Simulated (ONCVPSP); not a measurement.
# Pseudopotential generation for Cr: ONCV, LDA (Perdew-Wang 92)

Do these settings give a usable potential? It is generated, then checked for transferability, scattering, ghosts and hardness.

The numbers are computed with ONCVPSP 4.0.1 (LDA (Perdew-Wang 92), scalar-relativistic, spin-unpolarised reference atom).

## 1. The design

The settings as typed:

```json
{
  "element": "chromium (Cr, Z = 24)",
  "type": "optimised norm-conserving Vanderbilt (ONCV)",
  "frozen core": "[Ne]",
  "valence charge": "14",
  "reference configuration": "3s2 3p6 3d5 4s1",
  "partial waves": "3s+4s: rc 1.45 bohr, ncon 5, nbas 9, qcut 6.5 1/bohr, 2 projectors; 3p: rc 1.10 bohr, ncon 4, nbas 8, qcut 12.7 1/bohr, 2 projectors, debl 2.6 Ha; 3d: rc 2.00 bohr, ncon 5, nbas 10, qcut 8.3 1/bohr, 2 projectors, debl 1.1 Ha",
  "local potential": "polynomial inside 0.85 bohr (lpopt 5, dvloc0 4 Ha)",
  "core correction": "not asked for"
}
```

The outer shells as boxes (Hund's rule for the drawing; the calculation is spin-unpolarised):

```
[Ne] core
3s [↑↓]
3p [↑↓][↑↓][↑↓]
3d [↑ ][↑ ][↑ ][↑ ][↑ ]
4s [↑ ]
```

An earlier all-electron run gives the scale for the radii.

All-electron outer shells of the reference configuration (LDA (PZ), scalar-relativistic, ld1.x):

```
shell  level (eV)  outermost node (bohr)  outermost maximum (bohr)
   2p     -560.31                      –                      0.20
   3s      -73.56                   0.36                      0.78
   3p      -45.35                   0.33                      0.80
   4s       -4.20                   1.12                      2.74
   3d       -3.13                      –                      0.84
   4p       -1.08                   1.25                      3.85
```

## 2. Generating the potential

Input file Cr.dat:

```
# ATOM AND REFERENCE CONFIGURATION
# atsym  z   nc   nv     iexc    psfile
  Cr 24.00    3    4  -001012      upf
#
#   n    l    f
    1    0    2.00
    2    0    2.00
    2    1    6.00
    3    0    2.00
    3    1    6.00
    3    2    5.00
    4    0    1.00
#
# PSEUDOPOTENTIAL AND OPTIMIZATION
# lmax
    2
#
#   l,   rc,      ep,       ncon, nbas, qcut
    0    1.45    0.00    5    9    6.50
    1    1.10    0.00    4    8   12.70
    2    2.00    0.00    5   10    8.30
#
# LOCAL POTENTIAL
# lloc, lpopt,  rc(5),   dvloc0
    4    5    0.85    4.00
#
# VANDERBILT-KLEINMAN-BYLANDER PROJECTORs
# l, nproj, debl
    0    2    0.50
    1    2    2.60
    2    2    1.10
#
# MODEL CORE CHARGE
# icmod, fcfact, rcfact
    0    0.00    0.00
#
# LOG DERIVATIVE ANALYSIS
# epsh1, epsh2, depsh
   -4.00    5.00    0.02
#
# OUTPUT GRID
# rlmax, drl
    6.00    0.01
#
# TEST CONFIGURATIONS
# ncnf
    4
# nvcnf
#   n    l    f
    4
    3    0    2.00
    3    1    6.00
    3    2    5.00
    4    0    0.00
#
    4
    3    0    2.00
    3    1    6.00
    3    2    4.00
    4    0    0.00
#
    4
    3    0    2.00
    3    1    6.00
    3    2    3.00
    4    0    0.00
#
    4
    3    0    1.00
    3    1    6.00
    3    2    5.00
    4    0    1.00
#
```

Launch:

```sh
$ oncvpsp.x < Cr.dat > Cr.out
```

Output in Cr.out (without the consistency checks and plot data):

```text
ONCVPSP  (Optimized Norm-Conservinng Vanderbilt PSeudopotential)
scalar-relativistic version 4.0.1

#   n    l    f        energy (Ha)
    1    0    2.00    -2.1559744E+02
    2    0    2.00    -2.4455340E+01
    2    1    6.00    -2.0590418E+01
    3    0    2.00    -2.7032797E+00
    3    1    6.00    -1.6665341E+00
    3    2    5.00    -1.1498418E-01
    4    0    1.00    -1.5403243E-01

Reference configufation results
  iterations    37
  all-electron total energy (Ha)   -1.04848122D+03

Begin loop to  construct optimized pseudo wave functions
and semi-local pseudopoentials for all angular momenta

Calculating optimized projector #   1

 for l=   0

    Fraction of norm inside rc  0.929631
    Optimizing pswf for qcut=   6.50 a_B^-1,  ecut=  21.12 Ha
    Residual kinetic energy error=  9.40D-04 Ha

    Energy error per electron        Cutoff
         Ha          eV             Ha
         0.01000     0.27211       12.10
         0.00100     0.02721       20.90
         0.00010     0.00272       95.32
         0.00001     0.00027      113.54

Calculating optimized projector #   2

 for l=   0

    Fraction of norm inside rc  0.034321
    Optimizing pswf for qcut=   6.50 a_B^-1,  ecut=  21.12 Ha
    Residual kinetic energy error=  2.26D-04 Ha

    Energy error per electron        Cutoff
         Ha          eV             Ha
         0.01000     0.27211        5.23
         0.00100     0.02721       16.09
         0.00010     0.00272       24.62
         0.00001     0.00027       82.01

   Wellstate for l =  1  n =  5
     eigenvalue =   0.9335
     asymptotic potential =   1.4335
     half-point radius =  4.6353

Calculating optimized projector #   1

 for l=   1

    Fraction of norm inside rc  0.683869
    Optimizing pswf for qcut=  12.70 a_B^-1,  ecut=  80.70 Ha
    Residual kinetic energy error=  1.85D-07 Ha

    Energy error per electron        Cutoff
         Ha          eV             Ha
         0.01000     0.27211       19.38
         0.00100     0.02721       42.46
         0.00010     0.00272       57.37
         0.00001     0.00027       67.34

Calculating optimized projector #   2

 for l=   1

    Fraction of norm inside rc  0.037774
    Optimizing pswf for qcut=  12.70 a_B^-1,  ecut=  80.70 Ha
    Residual kinetic energy error=  5.71D-08 Ha

    Energy error per electron        Cutoff
         Ha          eV             Ha
         0.01000     0.27211       15.11
         0.00100     0.02721       21.49
         0.00010     0.00272       47.55
         0.00001     0.00027       61.61

   Wellstate for l =  2  n =  5
     eigenvalue =   0.9850
     asymptotic potential =   1.4850
     half-point radius =  5.5355

Calculating optimized projector #   1

 for l=   2

    Fraction of norm inside rc  0.773672
    Optimizing pswf for qcut=   8.30 a_B^-1,  ecut=  34.46 Ha
    Residual kinetic energy error=  7.62D-06 Ha

    Energy error per electron        Cutoff
         Ha          eV             Ha
         0.01000     0.27211       22.38
         0.00100     0.02721       26.85
         0.00010     0.00272       30.31
         0.00001     0.00027       34.89

Calculating optimized projector #   2

 for l=   2

    Fraction of norm inside rc  0.102366
    Optimizing pswf for qcut=   8.30 a_B^-1,  ecut=  34.46 Ha
    Residual kinetic energy error=  1.14D-05 Ha

    Energy error per electron        Cutoff
         Ha          eV             Ha
         0.01000     0.27211       21.69
         0.00100     0.02721       27.03
         0.00010     0.00272       31.03
         0.00001     0.00027       35.38

Construct Vanderbilt / Kleinmman-Bylander projectors

B matrix Hermiticity error, ll=   0
   1   2    1.8588E-04

  Orthonormal projector coefficients  1.1188E+01  2.2980E+00

B matrix Hermiticity error, ll=   1
   1   2   -2.2293E-04

  Orthonormal projector coefficients  5.8002E+00  6.0571E-01

B matrix Hermiticity error, ll=   2
   1   2   -6.2778E-05

  Orthonormal projector coefficients -3.2064E+00 -1.8681E+00

Pseudoatom total energy  -85.179701

Diagnostic tests using Vanderbilt-Kleinman-Bylander pseudopotentials
  1 or more projectors used as specified by nproj input data

   l    rcore       rmatch      e in        delta e   norm test  slope test

   0   1.4500896   1.4941174  -2.7032797   0.0000015   1.0001427   1.0001360
   0   1.4500896   1.4941174  -0.1540324   0.0000031   1.0000377   1.0000315

   1   1.1012545   1.1346910  -1.6665341  -0.0000188   1.0001307   1.0001669
   1   1.1012545   1.1346910   0.9334660   0.0000196   1.0003428   1.0003428

   2   2.0030223   2.0638384  -0.1149842  -0.0000004   1.0000616   1.0000650
   2   2.0030223   2.0638384   0.9850158   0.0000101   1.0001195   1.0001195

 Testing for bound ghosts
   n   l    E NL Schr. Eq   E Basis Diag.   E Cutoff

   1   0       -2.703278       -2.703274    166.54
   2   0       -0.154029       -0.017241    166.54

   2   1       -1.666553       -1.665130    249.33

   3   2       -0.114985       -0.112846    138.16

 Testing for highly-localized positive-energy ghosts
       l    <radius>/rc     E Basis Diag.   E Cutoff

Test configuration 0

   n   l     f        eae           eps        diff
   1   0  2.0000 -215.59744222
   2   0  2.0000  -24.45533960
   2   1  6.0000  -20.59041832
   3   0  2.0000   -2.70327965   -2.70327817    1.48D-06
   3   1  6.0000   -1.66653405   -1.66655290   -1.88D-05
   3   2  5.0000   -0.11498418   -0.11498460   -4.18D-07
   4   0  1.0000   -0.15403243   -0.15402929    3.14D-06

    Total energies and differences
      AE_ref= -1.04848122D+03  AE_tst= -1.04848122D+03  dif=  0.00D+00
      PS_ref= -8.51797011D+01  PS_tst= -8.51797011D+01  dif=  0.00D+00
      PSP excitation error=  0.00D+00

Test configuration 1

   n   l     f        eae           eps        diff
   1   0  2.0000 -215.85898812
   2   0  2.0000  -24.70715512
   2   1  6.0000  -20.84311715
   3   0  2.0000   -2.96327971   -2.96376584   -4.86D-04
   3   1  6.0000   -1.92781864   -1.92786430   -4.57D-05
   3   2  5.0000   -0.37339174   -0.37385901   -4.67D-04

    Total energies and differences
      AE_ref= -1.04848122D+03  AE_tst= -1.04821909D+03  dif=  2.62D-01
      PS_ref= -8.51797011D+01  PS_tst= -8.49177659D+01  dif=  2.62D-01
      PSP excitation error=  2.04D-04

Test configuration 2

   n   l     f        eae           eps        diff
   1   0  2.0000 -216.38447979
   2   0  2.0000  -25.24789720
   2   1  6.0000  -21.38224049
   3   0  2.0000   -3.48344412   -3.48261264    8.31D-04
   3   1  6.0000   -2.44173179   -2.44104734    6.84D-04
   3   2  4.0000   -0.85052338   -0.84858355    1.94D-03

    Total energies and differences
      AE_ref= -1.04848122D+03  AE_tst= -1.04761848D+03  dif=  8.63D-01
      PS_ref= -8.51797011D+01  PS_tst= -8.43173178D+01  dif=  8.62D-01
      PSP excitation error=  3.61D-04

Test configuration 3

psatom: WARNING lschvkbb convergence error n,l,iter=   3   2   3
ea(ii),et,emin,emax -1.149846E-01 -1.264831E-01 -1.264831E-01 -1.264831E-01
run_config: WARNING for fully non-local PS atom, stg. 1
 WARNING no output for configuration 4

Test configuration 4

   n   l     f        eae           eps        diff
   1   0  2.0000 -216.23061340
   2   0  2.0000  -25.00884283
   2   1  6.0000  -21.15094397
   3   0  1.0000   -3.19887564   -3.22477232   -2.59D-02
   3   1  6.0000   -2.15463536   -2.17140366   -1.68D-02
   3   2  5.0000   -0.55865737   -0.55808870    5.69D-04
   4   0  1.0000   -0.43476083   -0.43562893   -8.68D-04

    Total energies and differences
      AE_ref= -1.04848122D+03  AE_tst= -1.04554588D+03  dif=  2.94D+00
      PS_ref= -8.51797011D+01  PS_tst= -8.22311974D+01  dif=  2.95D+00
      PSP excitation error= -1.32D-02
```

Wall time 4.6 s (1 thread, shared host).

Partial waves on a coarse radial grid (AE all-electron, PS pseudo):

| r (bohr) | 3d AE | 3d PS |
| --- | --- | --- |
| 0.100 | 0.0454 | 0.0048 |
| 0.200 | 0.1933 | 0.0364 |
| 0.300 | 0.3738 | 0.1125 |
| 0.400 | 0.5348 | 0.2361 |
| 0.500 | 0.6563 | 0.3946 |
| 0.600 | 0.7364 | 0.5645 |
| 0.700 | 0.7810 | 0.7184 |
| 0.800 | 0.7983 | 0.8335 |
| 0.900 | 0.7961 | 0.8975 |
| 1.000 | 0.7809 | 0.9103 |
| 1.100 | 0.7574 | 0.8821 |
| 1.200 | 0.7289 | 0.8285 |
| 1.300 | 0.6978 | 0.7650 |
| 1.400 | 0.6656 | 0.7035 |
| 1.500 | 0.6333 | 0.6505 |
| 1.600 | 0.6016 | 0.6074 |
| 1.700 | 0.5708 | 0.5720 |
| 1.800 | 0.5412 | 0.5413 |
| 1.900 | 0.5130 | 0.5129 |
| 2.000 | 0.4862 | 0.4861 |
| 2.100 | 0.4608 | 0.4607 |
| 2.200 | 0.4367 | 0.4367 |
| 2.300 | 0.4140 | 0.4140 |
| 2.400 | 0.3926 | 0.3926 |
| 2.500 | 0.3724 | 0.3724 |
| 2.600 | 0.3533 | 0.3533 |

## 3. The configuration tests of the same run

1 test gave no usable energy difference (3s2 3p6 3d3 4s0).

Excitation and ionisation energies from 3s2 3p6 3d5 4s1, with the error of the potential.

```csv
valence configuration,charge,ΔE all-electron (eV),error AE − PS (meV)
3s2 3p6 3d5 4s0,+1,7.133,+5.6
3s2 3p6 3d4 4s0,+2,23.476,+9.8
3s1 3p6 3d5 4s1,+1,79.874,-359
```

## 4. Scattering by logarithmic derivatives

Taken from the files of the generation run. The phase is arctan(r·R′/R) of the radial function R, unwrapped, with energies in Ha. A pole is an energy at which the radial function vanishes at the test radius. The pseudo phase is shifted by a multiple of π to meet the all-electron one at the reference energy. Levels narrower than the energy grid can be missing from the poles. The last column is the largest difference on the grid between −0.5 and +0.5 Ha.

| channel | radius (bohr) | reference (Ha) | poles AE | poles PS | window around the reference with phases within 0.05 rad (Ha) | largest difference near zero (rad) |
| --- | --- | --- | --- | --- | --- | --- |
| s | 1.47 | -0.15 | -2.11 | -2.11 | the whole range | 0.000 |
| p | 1.11 | -1.67 | 1.06 | 1.06 | the whole range | 0.000 |
| d | 2.03 | -0.11 | 0.18, 4.08 | 0.18, 4.11 | the whole range | 0.000 |

Phases (rad) along the scan:

```
E (Ha)    d AE    d PS    s AE    s PS
 -3.98   1.362   1.362   0.842   0.842
 -3.50   1.345   1.345   0.226   0.226
 -3.02   1.324   1.324  -0.941  -0.941
 -2.54   1.296   1.296  -1.407  -1.407
 -2.06   1.256   1.256  -1.585  -1.585
 -1.58   1.194   1.194  -1.688  -1.688
 -1.10   1.074   1.074  -1.767  -1.767
 -0.62   0.696   0.696  -1.843  -1.843
 -0.14  -1.056  -1.056  -1.928  -1.928
  0.34  -1.695  -1.695  -2.039  -2.039
  0.82  -2.024  -2.024  -2.205  -2.205
  1.30  -2.729  -2.729  -2.479  -2.480
  1.78  -3.908  -3.908  -2.941  -2.944
  2.26  -4.349  -4.349  -3.515  -3.520
  2.74  -4.517  -4.517  -3.939  -3.945
  3.22  -4.609  -4.608  -4.185  -4.191
  3.70  -4.671  -4.670  -4.331  -4.336
  4.18  -4.723  -4.720  -4.425  -4.431
  4.66  -4.772  -4.767  -4.491  -4.497
```

## 5. Plane-wave cutoff and ghosts

Read off the output, the cutoffs (Ha) at which the residual kinetic energy of the hardest occupied pseudo-wave falls to 1 and 0.1 mHa per electron: 42 Ha and 95 Ha.

The program's own ghost test: no bound ghost flagged; no localised positive-energy state flagged.

Cutoff (Ha) at which the first wave of each channel reaches a given error (Ha per electron):

```
  error      s     p     d
1.0e-02   12.1  19.4  22.4
3.2e-03   17.0  23.5  24.8
1.0e-03   20.9  42.5  26.8
3.2e-04   56.2  50.9  28.7
1.0e-04   95.3  57.4  30.3
3.2e-05  105.9  62.7  31.9
1.0e-05  113.5  67.3  34.9
```

## 6. Results

| quantity | value |
| --- | --- |
| cutoffs for 1 and 0.1 mHa per electron, occupied waves | 42 Ha and 95 Ha |
| bound ghosts | none found |
| GHOST(+) flags | none at low energy |
| largest test error (AE − PS) | -359 meV, for 3s1 3p6 3d5 4s1 (1 test unsolved) |
| largest phase difference near zero energy, channels read | 0.000 rad |

What this shows: By total energies transferability is poor: the largest error is 359 meV on 79.9 eV, for 3s1 3p6 3d5 4s1. That test lies far up in energy; among those under 40 eV, nearer to bonding, the largest error is 9.8 meV. Of the tests 1 gave no usable energy difference, which is a warning in itself. By its cutoff, 42 Ha for the looser tolerance, it is hard. At the looser tolerance the 3p wave is the slowest; 3d needs 27 Ha. The program's ghost test flags no bound state. Near zero energy the phases of the channels with partial waves agree within 0.001 rad. These are tests on the free atom; a crystal test is still owed.
